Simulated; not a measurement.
Working through an atomisation energy of Ge2H6O2, SMILES [OH][GeH2][GeH2][OH]

Computed with the DFT code, driven from Python.

Run as a notebook:

```python
from collections import Counter

import dft as az
```

```python
SETTINGS = {
    'basis': 'def2-SVPD',
    'xc': 'R2SCAN0',
}
```

```python
def single_point(molecule, charge=0, unpaired=0):
    calc = molecule.calculation().basis(gaussian=SETTINGS['basis']).functional(SETTINGS['xc'])
    if charge:
        calc = calc.charge(charge)
    if unpaired:
        calc = calc.spin('collinear', total=unpaired)
    return calc.run(threads=1).report['free_energy_ev']
```

```python
geometry = (
    az.Crystal.molecule()
    .atom('O', [-0.3194, 2.3857, 0.1327])
    .atom('Ge', [0.5947, 0.9507, 0.4101])
    .atom('Ge', [-0.7546, -0.9744, -0.1155])
    .atom('O', [0.3225, -2.4419, 0.1734])
    .atom('H', [-0.6059, 2.3784, -0.8564])
    .atom('H', [1.0307, 0.9176, 1.8971])
    .atom('H', [1.8832, 0.9735, -0.4905])
    .atom('H', [-1.9363, -0.983, 0.8038])
    .atom('H', [-1.1585, -0.901, -1.5444])
    .atom('H', [1.0266, -2.3567, -0.4073])
)

# unpaired electrons of the ground-state atoms
unpaired = {'O': 2, 'Ge': 2, 'H': 1}
counts = Counter(site.symbol for site in geometry.cartesian_sites)
atom_energy = {s: single_point(az.Crystal.molecule().atom(s, (0, 0, 0)), 0, unpaired[s]) for s in counts}
whole = single_point(geometry, 0, 0)
for s, e in atom_energy.items():
    print(f'{s:2s} x{counts[s]}  {e:14.5f} eV')
print(f'Ge2H6O2: {whole:.5f} eV')
split = sum(counts[s] * e for s, e in atom_energy.items()) - whole
print(f'atomisation energy (no zero-point term): {split:.3f} eV, {split / sum(counts.values()):.3f} eV an atom')
```

    O  x2     -2039.97184 eV
    Ge x2    -56508.01657 eV
    H  x6       -13.58464 eV
    Ge2H6O2: -117207.91558 eV
    atomisation energy (no zero-point term): 30.431 eV, 3.043 eV an atom

30.431 eV from the electronic energies, without the zero-point term.

Total energies depend on the basis set; only differences at equal settings carry meaning. The geometry is a force-field or estimated start, not a minimum of this method, and the basis set is short of its limit. All parts are taken at fixed geometry, without zero-point energy. Wall time of the script: 18 s on 1 thread of Arm Neoverse V1, with other jobs on the host, peak memory 0.54 GiB.
